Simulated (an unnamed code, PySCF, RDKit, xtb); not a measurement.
**C2H5MgO: from the formula to a structure**

Task: start from the formula C2H5MgO (odd number of electrons), draw up candidate structures, narrow them down in stages, and characterise the one that lies lowest at 298.15 K.

The funnel: GFN2-xTB relaxations, single points with a density functional, relaxations at B3LYP-D3(BJ)/def2-SVP, harmonic vibrations, and a last energy at a higher level. All values are calculated.

3 further runs of the same task are left out: 3 set aside as unsound or not needed.

### 1 Drawing up candidates

All bonding patterns within simple valence rules are listed by program: one Lewis structure each, at most two rings and one unusual centre or charged pair. O–O, O–halogen and N–halogen bonds and N–N–N chains are not drawn. That gives 44 candidates.

c010 [CH2][C@H](O)[MgH]; c018 C=[C][MgH-][OH2+]; c040 [CH2][Mg-]1[CH2][OH+]1; c056 [CH]=[CH][MgH-][OH2+]; c077 C[O+]1[CH][MgH-]1; c114 [CH2][O][Mg][CH3]; c134 [CH2]/C=[O+]\[MgH2-]; c185 [CH2][O+]1[CH2][MgH-]1; c204 O[CH][CH2][MgH]; c222 OC[CH2][Mg]; c243 C[CH2][Mg][O]; c254 CO[CH][MgH]; c341 [CH]=C[OH+][MgH2-]; c350 [CH]1C[OH+][MgH-]1; c372 [CH2]C[O][MgH]; c396 C[CH][O][MgH]; c429 C=[C][OH+][MgH2-]; c430 CC[O][Mg]; c431 [CH2][Mg-]([CH2+])[OH]; c482 OC[CH][MgH]; c528 [CH]=[O+][MgH-][CH3]; c538 [O]C[CH2][MgH]; c548 CO[CH2][Mg]; c557 [CH3][Mg-]1[CH][OH+]1; c591 [OH2+][Mg-]1[CH][CH2]1; c622 [CH2][MgH-][O+]=C; c647 C[C@H]([O])[MgH]; c669 [CH2]/C=[O+]/[MgH2-]; c701 C/[C]=[O+]\[MgH2-]; c710 [CH2+][Mg-]([CH3])[O]; c764 [CH2]O[CH2][MgH]; c779 C[CH][Mg][OH]; c829 [CH2][CH2][Mg][OH]; c843 [CH2][Mg][CH2]O; c849 C/[C]=[O+]/[MgH2-]; c857 [CH3][Mg][CH]O; c882 C[C]1[OH+][MgH-]1; c896 [CH3][Mg][CH2][O]; c902 [MgH2-][O+]1[CH]C1; c910 C[C@H](O)[Mg]; and 4 more.

Candidates are built by distance geometry, with a force field where one applies, in up to four conformers (letters a to d). 16 starts with atoms placed at random are added, to find patterns that the rules miss.

### 2 Search with GFN2-xTB

All 127 starts are relaxed the same way. One of them, c114a (enumerated, embedded by distance geometry and UFF), in full:

Input file start.xyz:

```xyz
9
c114a
C     -0.358405     1.566061    -1.986677
C     -1.350483     0.422694     2.455429
Mg    -0.361443     0.642830     0.538535
O      0.533485     0.857398    -1.235907
H     -0.522831     2.581266    -1.512450
H     -1.306701     1.065684    -2.136338
H     -0.737644    -0.191746     3.104291
H     -1.500374     1.409498     2.889730
H     -2.316245    -0.069930     2.294050
```

On the command line:

```bash
$ xtb start.xyz --gfn 2 --opt --uhf 1
```

What it wrote, shortened:

```text
* xtb version 6.7.1
[...]
          :  # basis functions                  27          :
[...]
          :  # electrons                        21          :
[...]
          :  Hamiltonian                  GFN2-xTB          :
[...]
          :  net charge                          0          :
          :  unpaired electrons                  1          :
[...]
   *** convergence criteria satisfied after 23 iterations ***
[...]
   *** GEOMETRY OPTIMIZATION CONVERGED AFTER 20 ITERATIONS ***
[...]
   *** convergence criteria satisfied after 3 iterations ***
[...]
         ::                     SUMMARY                     ::
         :::::::::::::::::::::::::::::::::::::::::::::::::::::
         :: total energy             -11.362217045689 Eh    ::
         :: gradient norm              0.000553719788 Eh/a0 ::
         :: HOMO-LUMO gap              0.688248991528 eV    ::
         ::.................................................::
         :: SCC energy               -11.477022326531 Eh    ::
         :: -> isotropic ES            0.059190165748 Eh    ::
         :: -> anisotropic ES          0.005098943594 Eh    ::
         :: -> anisotropic XC          0.004288774649 Eh    ::
         :: -> dispersion             -0.003294519071 Eh    ::
         :: repulsion energy           0.114805280843 Eh    ::
         :: add. restraining           0.000000000000 Eh    ::
         :: total charge              -0.000000000000 e     ::
         :::::::::::::::::::::::::::::::::::::::::::::::::::::
[...]
        11        1.0000           -0.2768882              -7.5345 (HOMO)
        12        0.0000           -0.2515956              -6.8463 (LUMO)
[...]
     #   Z          covCN         q      C6AA      α(0)
     1   6          2.789     0.067    26.485     8.430
     2   6          3.572    -0.216    25.734     7.378
     3  12          1.584     0.331   113.707    25.321
     4   8          1.554    -0.340    19.792     6.002
     5   1          0.925     0.030     2.588     2.516
     6   1          0.925     0.030     2.588     2.516
     7   1          0.925     0.033     2.545     2.495
     8   1          0.926     0.032     2.551     2.498
     9   1          0.926     0.032     2.552     2.498
[...]
     #   Z sym  total        # sym  WBO       # sym  WBO       # sym  WBO
 ---------------------------------------------------------------------------
     1   6      3.742 --     4      1.472     6      0.956     5      0.956
                             3      0.250     2      0.103
     2   6      3.914 --     7      0.964     8      0.954     9      0.954
                             3      0.864     1      0.103
     3  12      1.983 --     2      0.864     4      0.718     1      0.250
     4   8      2.309 --     1      1.472     3      0.718
     5   1      0.999 --     1      0.956
     6   1      0.999 --     1      0.956
     7   1      0.999 --     2      0.964
     8   1      0.999 --     2      0.954
     9   1      0.999 --     2      0.954
 ---------------------------------------------------------------------------
[...]
molecular dipole:
                 x           y           z       tot (Debye)
 q only:        0.122      -0.120       0.145
   full:        0.177      -0.191       0.252       0.921
molecular quadrupole (traceless):
[...]
          | TOTAL ENERGY              -11.362217045689 Eh   |
          | GRADIENT NORM               0.000553719788 Eh/α |
          | HOMO-LUMO GAP               0.688248991528 eV   |
           -------------------------------------------------
[...]
```

### 3 The minima found

125 of the 127 relaxations converged; 54 ended on a minimum already found. 71 distinct structures remain, the lowest 22 here:

```tsv
label	start	SMILES after	spin	energy (kcal/mol)	note
c430a	drawn	CC[O][Mg]	doublet	0.0	
c396a	drawn	C[CH][O][MgH]	doublet	19.1	
c396b	drawn	C[CH][O][MgH]	doublet	19.1	
c647a	drawn	[CH3][CH]1[O][MgH]1 ‡	doublet	23.6	bonds changed
c669b	drawn	[CH2][CH][O][MgH2] ‡	doublet	25.2	
c134a	drawn	[CH2][CH]1[O][MgH2]1 ‡	doublet	26.1	bonds changed
c829a	drawn	[CH2][CH2].[OH][Mg] ‡	doublet	26.8	loosely bound
c431b	drawn	[CH2][CH2].[OH][Mg] ‡	doublet	26.9	loosely bound
c829b	drawn	[CH2][CH2].[OH][Mg] ‡	doublet	27.1	loosely bound
c538a	drawn and random	[CH2]1[CH2][MgH][O]1 ‡	doublet	34.5	bonds changed
c372a	drawn	[CH2]C[O][MgH]	doublet	37.4	
c372b	drawn	[CH2]C[O][MgH]	doublet	37.4	
c910a	drawn	C[C@@H]1[OH]->[Mg]1	doublet	39.1	bonds changed
c701a	drawn	[CH3][C][O][MgH2] ‡	doublet	39.8	
c849b	drawn	[CH3][C]1[O][MgH2]1 ‡	doublet	40.0	bonds changed
c849a	drawn	[CH3][C]1[O][MgH2]1 ‡	doublet	40.7	bonds changed
c222a	drawn	[CH2]1[CH2][Mg][OH]1 ‡	doublet	42.5	bonds changed
c548b	drawn	C[O]1[CH2][Mg]<-1	doublet	42.8	bonds changed
c588	random	[CH2][CH][OH].[MgH] ‡	doublet	44.5	loosely bound
c973b	drawn	[CH]1[CH2][MgH][OH]1 ‡	doublet	46.2	bonds changed
c114a	drawn	[CH2][O][Mg][CH3]	doublet	46.2	
c986b	drawn and random	[CH2][CH]1[OH][MgH]1 ‡	doublet	46.3
```

‡ marks the bonded skeleton alone, with all bonds drawn single: no Lewis structure was assigned that passes a check against the bond lengths.

GFN2-xTB has no spin polarisation, so it can't rank spin states and is rough for open shells.

### 4 Second filter: single points

A choice of the minima (the low ones first, few conformers of a pattern, up to a cap) and the lowest that fell apart get a single point at r2SCAN-D4/def2-SVP on the tight-binding geometry, and one at HF/STO-3G for comparison. Within 40 kcal/mol but not screened, among others: c829b. The first, c430a:

Input file input.yaml:

```yaml
crystal:
  periodic: [false, false, false]
  atoms:
    - {symbol: C, position_ang: [-1.159005, 0.775320, -0.410323]}
    - {symbol: C, position_ang: [-1.285363, 1.118827, 1.074559]}
    - {symbol: Mg, position_ang: [1.638306, 0.762716, 1.753250]}
    - {symbol: O, position_ang: [-0.062875, 1.054418, 1.714982]}
    - {symbol: H, position_ang: [-2.126358, 0.827713, -0.904288]}
    - {symbol: H, position_ang: [-0.755961, -0.233721, -0.510695]}
    - {symbol: H, position_ang: [-0.472709, 1.478952, -0.883855]}
    - {symbol: H, position_ang: [-1.697700, 2.135834, 1.175328]}
    - {symbol: H, position_ang: [-1.985714, 0.412620, 1.549200]}
basis:
  gaussian:
    orbitals: def2-SVP
magnetization:
  spin_polarized: true
  initial_magnetization: 1
scf:
  lower_state_search: off
hamiltonian:
  xc: {name: r2SCAN}
  dispersion: d4
```

On the command line:

```bash
$ dft run input.yaml --threads 2 --pin off --max-ram 4350MiB --events-out events.jsonl --progress --plain --runs-dir runs
```

What it wrote, shortened:

```text
Warning: RAYON_NUM_THREADS=2 ignored (pool sized by the plan → 2); use --threads N
Functional definition: r2SCAN
  name "r2SCAN"
[...]
928 factors; their error is unknown
[...]
mean field -9638.90368683 eV, -354.2231770074 hartree, gradient 4.8e-6 eV, S^2 0.751889; 0 other end points of the search recorded, 0 dependent functions left out
reference -9638.90371021 eV, -354.2231778665 hartree; 19, 18 occupied and 66, 67 virtual orbitals, 928 factors
Total energy: -9638.94717332 eV, -354.2247751064 hartree
Checks for a lower state left out: stability, starts, cluster_reference, orbital_swaps, neighbouring_geometries, increment
```

Wall time 2.4 s (2 threads of Arm Neoverse V2, shared host).

Relative energies in kcal/mol, each column from its lowest structure that stays in one piece:

```tsv
label	SMILES	spin	GFN2-xTB	HF/STO-3G	r2SCAN-D4/def2-SVP
c430a	CC[O][Mg]	doublet	0.0	16.5	0.0
c431b	[CH2][CH2].[OH][Mg] ‡	doublet	26.9	78.9	18.6
c829a	[CH2][CH2].[OH][Mg] ‡	doublet	26.8	78.7	18.9
c396b	C[CH][O][MgH]	doublet	19.1	14.1	30.1
c647a	[CH3][CH]1[O][MgH]1 ‡	doublet	23.6	0.0	30.3
c396a	C[CH][O][MgH]	doublet	19.1	14.5	30.4
c910a	C[C@@H]1[OH]->[Mg]1	doublet	39.1	43.3	36.3
c372b	[CH2]C[O][MgH]	doublet	37.4	26.8	41.0
c372a	[CH2]C[O][MgH]	doublet	37.4	26.7	41.3
c538a	[CH2]1[CH2][MgH][O]1 ‡	doublet	34.5	29.0	49.6
c669b	[CH2][CH][O][MgH2] ‡	doublet	25.2	53.1	56.7
c657	[CH4].[O][C][MgH] ‡	doublet	54.5	68.3	56.8
c134a	[CH2][CH]1[O][MgH2]1 ‡	doublet	26.1	75.2	59.5
c701a	[CH3][C][O][MgH2] ‡	doublet	39.8	58.2	63.1
```

‡ marks the bonded skeleton alone, with all bonds drawn single: no Lewis structure was assigned that passes a check against the bond lengths.

Measured from c430a, GFN2-xTB misplaces c134a by 33 kcal/mol against r2SCAN-D4/def2-SVP, so minima dropped on its energies alone could hide the lowest isomer.

### 5 A second chance for lost patterns

Some ordinary bonding patterns rearranged or fell apart under GFN2-xTB. Their starts are relaxed at r2SCAN-D4/def2-SVP instead (label ending in r). The first, c482ar:

Input file input.yaml:

```yaml
crystal:
  periodic: [false, false, false]
  atoms:
    - symbol: C
      position_ang: [-0.067282, -0.723370, -0.177467]
    - symbol: C
      position_ang: [0.080858, 0.228361, 0.960887]
    - symbol: Mg
      position_ang: [0.424602, 2.183394, 0.182915]
    - symbol: O
      position_ang: [1.114276, -0.727551, -0.941022]
    - symbol: H
      position_ang: [0.994433, -1.356960, -1.639423]
    - symbol: H
      position_ang: [-0.908699, -0.455829, -0.794854]
    - symbol: H
      position_ang: [-0.215753, -1.787786, 0.218732]
    - symbol: H
      position_ang: [0.925009, -0.059170, 1.662940]
    - symbol: H
      position_ang: [0.732430, 3.824025, -0.502104]
basis:
  gaussian:
    orbitals: def2-SVP
magnetization:
  spin_polarized: true
  initial_magnetization: 1
hamiltonian:
  xc: r2scan
  dispersion: d4
relax:
  f_tol: 0.01
```

On the command line:

```bash
$ dft run input.yaml --threads 2 --pin off --max-ram 4350MiB --events-out events.jsonl --progress --plain --runs-dir runs
```

What it wrote, shortened:

```text
Warning: RAYON_NUM_THREADS=2 ignored (pool sized by the plan → 2); use --threads N
[...]
[... 2 set-up lines as earlier in the session ...]
[...]
928 factors; their error is unknown
[...]
mean field -9635.63090395 eV, -354.1029044551 hartree, gradient 1.6e-5 eV, S^2 0.757350; 0 other end points of the search recorded, 0 dependent functions left out
[...]
reference -9635.63092706 eV, -354.1029053043 hartree; 19, 18 occupied and 66, 67 virtual orbitals, 928 factors
relax step   1: F+E_penalty+E_count = -9635.66553280 eV  Δ(F+E_penalty+E_count) = +0.000e0 eV  max|allowed force component| = 1.977e0 eV/Å  Δτ_max = 0.0000 Å  (35 SCF iters, accepted)
[...]
relax step   4: F+E_penalty+E_count = -9636.12960907 eV  Δ(F+E_penalty+E_count) = -1.013e-1 eV  max|allowed force component| = 2.822e-1 eV/Å  Δτ_max = 0.1948 Å  (41 SCF iters, accepted)
[...]
reference -9636.78503590 eV, -354.1453180216 hartree; 19, 18 occupied and 66, 67 virtual orbitals, 928 factors
Total energy: -9636.82083291 eV, -354.1466335375 hartree
Atom 0 at     0.094416    -0.765709    -0.000543 Å, force    -0.000359    -0.001421     0.000441 eV/Å
Atom 1 at     0.029126     0.255408     1.070075 Å, force    -0.000198     0.000729     0.000972 eV/Å
Atom 2 at     0.759499     1.820457    -0.143439 Å, force     0.000148    -0.000163    -0.000744 eV/Å
Atom 3 at     0.613823    -0.015759    -1.163081 Å, force    -0.000260    -0.000193     0.000143 eV/Å
Atom 4 at     0.712924    -0.559503    -1.956217 Å, force     0.000283     0.001008    -0.000058 eV/Å
Atom 5 at    -0.887244    -1.202547    -0.285439 Å, force    -0.000131     0.000155     0.000199 eV/Å
Atom 6 at     0.791117    -1.607588     0.203161 Å, force     0.000118     0.000276     0.000278 eV/Å
Atom 7 at    -0.340223    -0.109495     2.037054 Å, force     0.000364    -0.000272    -0.001400 eV/Å
Atom 8 at     1.306438     3.309852    -0.790967 Å, force     0.000034    -0.000118     0.000167 eV/Å
Dipole moment:    -0.109135    -0.801446    -0.288989 e Å
```

Run time: 61 s. Hardware: 2 threads of Arm Neoverse V2, shared host.

Energies at r2SCAN-D4/def2-SVP after that relaxation, from the lowest structure of the screen (which was not relaxed at this level):

```tsv
label	SMILES	spin	energy (kcal/mol)
c482ar	[CH]1[CH2][OH][MgH]1 ‡	doublet	49.0
c548ar	CO[CH2][Mg]	doublet	47.5
```

‡ marks the bonded skeleton alone, with all bonds drawn single: no Lewis structure was assigned that passes a check against the bond lengths.

### 6 Third filter: density-functional geometries

The first, c430a:

Input file input.yaml:

```yaml
crystal:
  periodic: [false, false, false]
  atoms:
    - {symbol: C, position_ang: [-1.159005, 0.775320, -0.410323]}
    - {symbol: C, position_ang: [-1.285363, 1.118827, 1.074559]}
    - {symbol: Mg, position_ang: [1.638306, 0.762716, 1.753250]}
    - {symbol: O, position_ang: [-0.062875, 1.054418, 1.714982]}
    - {symbol: H, position_ang: [-2.126358, 0.827713, -0.904288]}
    - {symbol: H, position_ang: [-0.755961, -0.233721, -0.510695]}
    - {symbol: H, position_ang: [-0.472709, 1.478952, -0.883855]}
    - {symbol: H, position_ang: [-1.697700, 2.135834, 1.175328]}
    - {symbol: H, position_ang: [-1.985714, 0.412620, 1.549200]}
basis:
  gaussian:
    orbitals: def2-SVP
magnetization:
  spin_polarized: true
  initial_magnetization: 1
hamiltonian:
  xc: {name: B3LYP}
  dispersion: d3bj
relax:
  f_tol: 0.003
```

On the command line:

```bash
$ dft run input.yaml --threads 2 --pin off --max-ram 4350MiB --events-out events.jsonl --progress --plain --runs-dir runs
```

What it wrote, shortened:

```text
Warning: RAYON_NUM_THREADS=2 ignored (pool sized by the plan → 2); use --threads N
[...]
Functional definition: B3LYP
  name "B3LYP"
[...]
900 factors; integrals over basis functions are off by at most 3.1e-4 eV
[...]
mean field -9642.66416612 eV, -354.3613720723 hartree, gradient 3.1e-5 eV, S^2 0.750471; 0 other end points of the search recorded, 0 dependent functions left out
[...]
reference -9642.66440354 eV, -354.3613807973 hartree; 19, 18 occupied and 66, 67 virtual orbitals, 900 factors
relax step   1: F+E_penalty+E_count = -9642.96689248 eV  Δ(F+E_penalty+E_count) = +0.000e0 eV  max|allowed force component| = 1.807e0 eV/Å  Δτ_max = 0.0000 Å  (29 SCF iters, accepted)
[...]
relax step   3: F+E_penalty+E_count = -9643.06744500 eV  Δ(F+E_penalty+E_count) = -2.654e-2 eV  max|allowed force component| = 1.270e-1 eV/Å  Δτ_max = 0.0809 Å  (33 SCF iters, accepted)
[...]
reference -9642.80266198 eV, -354.3664617014 hartree; 19, 18 occupied and 66, 67 virtual orbitals, 900 factors
Total energy: -9643.08205114 eV, -354.3767290635 hartree
Atom 0 at    -1.230567     0.777010    -0.457127 Å, force     0.000160    -0.000004     0.000360 eV/Å
Atom 1 at    -1.218137     1.097761     1.035772 Å, force    -0.000084    -0.000016    -0.000287 eV/Å
Atom 2 at     1.730588     0.844926     2.173333 Å, force     0.000858    -0.000082     0.000252 eV/Å
Atom 3 at     0.048115     1.002350     1.585001 Å, force    -0.001992     0.000166    -0.000900 eV/Å
Atom 4 at    -2.247640     0.858240    -0.876908 Å, force     0.000181     0.000006     0.000125 eV/Å
Atom 5 at    -0.864446    -0.247885    -0.634276 Å, force     0.000049     0.000254     0.000083 eV/Å
Atom 6 at    -0.573601     1.471831    -1.006177 Å, force    -0.000016    -0.000205     0.000175 eV/Å
Atom 7 at    -1.631352     2.118460     1.184521 Å, force     0.000412    -0.000251     0.000187 eV/Å
Atom 8 at    -1.920339     0.409988     1.554018 Å, force     0.000433     0.000133     0.000005 eV/Å
Dipole moment:     0.309470    -0.028922     0.108412 e Å
```

Run time: 29 s. Hardware: 2 threads of Arm Neoverse V2, shared host.

Energy change by step (eV): 0.0000, -0.0740, -0.1006, -0.1026, -0.1059, -0.1134, -0.1146, -0.1148, -0.1149, -0.1149, -0.1149.

After the run. Bond lengths: C1–C2 1.527 Å, C2–O4 1.384 Å, Mg3–O4 1.789 Å, C1–H5 1.103 Å, C1–H6 1.103 Å, C1–H7 1.103 Å, C2–H8 1.111 Å, C2–H9 1.111 Å. Some angles: C1–C2–O4 112.4°, C2–O4–Mg3 175.7°, C1–C2–H8 108.7°, C1–C2–H9 108.7°, O4–C2–H8 110.5°, O4–C2–H9 110.5°, C2–C1–H5 111.3°, C2–C1–H6 110.5°, C2–C1–H7 110.5°, H8–C2–H9 105.7°.

### 7 The relaxed candidates

```tsv
label	spin	r2SCAN-D4/def2-SVP (kcal/mol)	B3LYP-D3(BJ)/def2-SVP, relaxed (kcal/mol)	time	note
c430a	doublet	0.0	0.0	29 s	
c829a	doublet	18.9	15.5	60 s	same minimum as c431b
c431b	doublet	18.6	15.5	69 s	fell apart ([CH2][CH2].[OH][Mg] ‡)
```

‡ marks the bonded skeleton alone, with all bonds drawn single: no Lewis structure was assigned that passes a check against the bond lengths.

c430a: Bond lengths: C1–C2 1.527 Å, C2–O4 1.384 Å, Mg3–O4 1.789 Å, C1–H5 1.103 Å, C1–H6 1.103 Å, C1–H7 1.103 Å, C2–H8 1.111 Å, C2–H9 1.111 Å. Some angles: C1–C2–O4 112.4°, C2–O4–Mg3 175.7°, C1–C2–H8 108.7°, C1–C2–H9 108.7°, O4–C2–H8 110.5°, O4–C2–H9 110.5°, C2–C1–H5 111.3°, C2–C1–H6 110.5°, C2–C1–H7 110.5°, H8–C2–H9 105.7°.

c829a: Bond lengths: C1–C2 1.341 Å, Mg3–O4 1.832 Å, C1–H5 1.096 Å, C1–H6 1.094 Å, C2–H7 1.095 Å, C2–H8 1.094 Å, O4–H9 0.962 Å. Angles: C1–C2–H7 121.3°, C1–C2–H8 121.0°, C2–C1–H5 121.0°, C2–C1–H6 122.2°, Mg3–O4–H9 134.0°, H7–C2–H8 117.7°, H5–C1–H6 116.7°.

c431b: Bond lengths: C1–C2 1.341 Å, Mg3–O4 1.832 Å, C1–H5 1.096 Å, C1–H6 1.094 Å, C2–H7 1.095 Å, C2–H8 1.094 Å, O4–H9 0.962 Å. Angles: C1–C2–H7 121.3°, C1–C2–H8 121.0°, C2–C1–H5 121.0°, C2–C1–H6 122.2°, Mg3–O4–H9 133.9°, H7–C2–H8 117.7°, H5–C1–H6 116.7°.

### 8 Vibrations and thermal terms

Harmonic vibrations at B3LYP-D3(BJ)/def2-SVP test each finalist and give the zero-point energy and the thermal terms. The first, c430a:

Input file input.yaml:

```yaml
crystal:
  periodic: [false, false, false]
  atoms:
    - {symbol: C, position_ang: [-1.230567, 0.777010, -0.457127]}
    - {symbol: C, position_ang: [-1.218137, 1.097761, 1.035772]}
    - {symbol: Mg, position_ang: [1.730588, 0.844926, 2.173333]}
    - {symbol: O, position_ang: [0.048115, 1.002350, 1.585001]}
    - {symbol: H, position_ang: [-2.247640, 0.858240, -0.876908]}
    - {symbol: H, position_ang: [-0.864446, -0.247885, -0.634276]}
    - {symbol: H, position_ang: [-0.573601, 1.471831, -1.006177]}
    - {symbol: H, position_ang: [-1.631352, 2.118460, 1.184521]}
    - {symbol: H, position_ang: [-1.920339, 0.409988, 1.554018]}
basis:
  gaussian:
    orbitals: def2-SVP
magnetization:
  spin_polarized: true
  initial_magnetization: 1
hamiltonian:
  xc: {name: B3LYP}
  dispersion: d3bj
scf:
  lower_state_search: "off"
phonons: {}
```

On the command line:

```bash
$ dft run input.yaml --threads 2 --pin off --max-ram 4350MiB --events-out events.jsonl --progress --plain --runs-dir runs
```

What it wrote, shortened:

```text
Warning: RAYON_NUM_THREADS=2 ignored (pool sized by the plan → 2); use --threads N
[... 2 set-up lines as earlier in the session ...]
[...]
901 factors; integrals over basis functions are off by at most 3.2e-4 eV
[...]
mean field -9642.80242168 eV, -354.3664528703 hartree, gradient 4.3e-6 eV, S^2 0.750498; 0 other end points of the search recorded, 0 dependent functions left out
[...]
reference -9642.80265645 eV, -354.3664614982 hartree; 19, 18 occupied and 66, 67 virtual orbitals, 901 factors
[...]
901 factors; integrals over basis functions are off by at most 3.2e-4 eV
mean field -9642.80221255 eV, -354.3664451850 hartree, gradient 2.1e-6 eV, S^2 0.750498; 0 other end points of the search recorded, 0 dependent functions left out
[...]
reference -9642.80244732 eV, -354.3664538129 hartree; 19, 18 occupied and 66, 67 virtual orbitals, 901 factors
[...]
901 factors; integrals over basis functions are off by at most 3.2e-4 eV
[...]
Atom 2 at     1.730588     0.844926     2.173333 Å, force     0.000879    -0.000100     0.000193 eV/Å
Atom 3 at     0.048115     1.002350     1.585001 Å, force    -0.002068     0.000197    -0.000842 eV/Å
Atom 4 at    -2.247640     0.858240    -0.876908 Å, force     0.000169     0.000008     0.000125 eV/Å
Atom 5 at    -0.864446    -0.247885    -0.634276 Å, force     0.000030     0.000239     0.000061 eV/Å
Atom 6 at    -0.573601     1.471831    -1.006177 Å, force    -0.000040    -0.000210     0.000157 eV/Å
Atom 7 at    -1.631352     2.118460     1.184521 Å, force     0.000402    -0.000260     0.000148 eV/Å
Atom 8 at    -1.920339     0.409988     1.554018 Å, force     0.000425     0.000129    -0.000038 eV/Å
Dipole moment:     0.309470    -0.028922     0.108411 e Å
Vibrations: 65.13 89.67 288.68 411.39 595.62 803.38 930.49 1091.00 1167.85 1251.76 1298.40 1372.72 1403.98 1452.92 1468.40 1496.50 2941.23 2966.31 3017.18 3101.23 3104.59 cm⁻¹, zero-point energy 1.879503 eV
Checks for a lower state left out: stability, starts, cluster_reference, orbital_swaps, neighbouring_geometries, increment
```

Wall time 74 s (2 threads of Arm Neoverse V2, shared host).

(Part 1 of 2 ends here.)
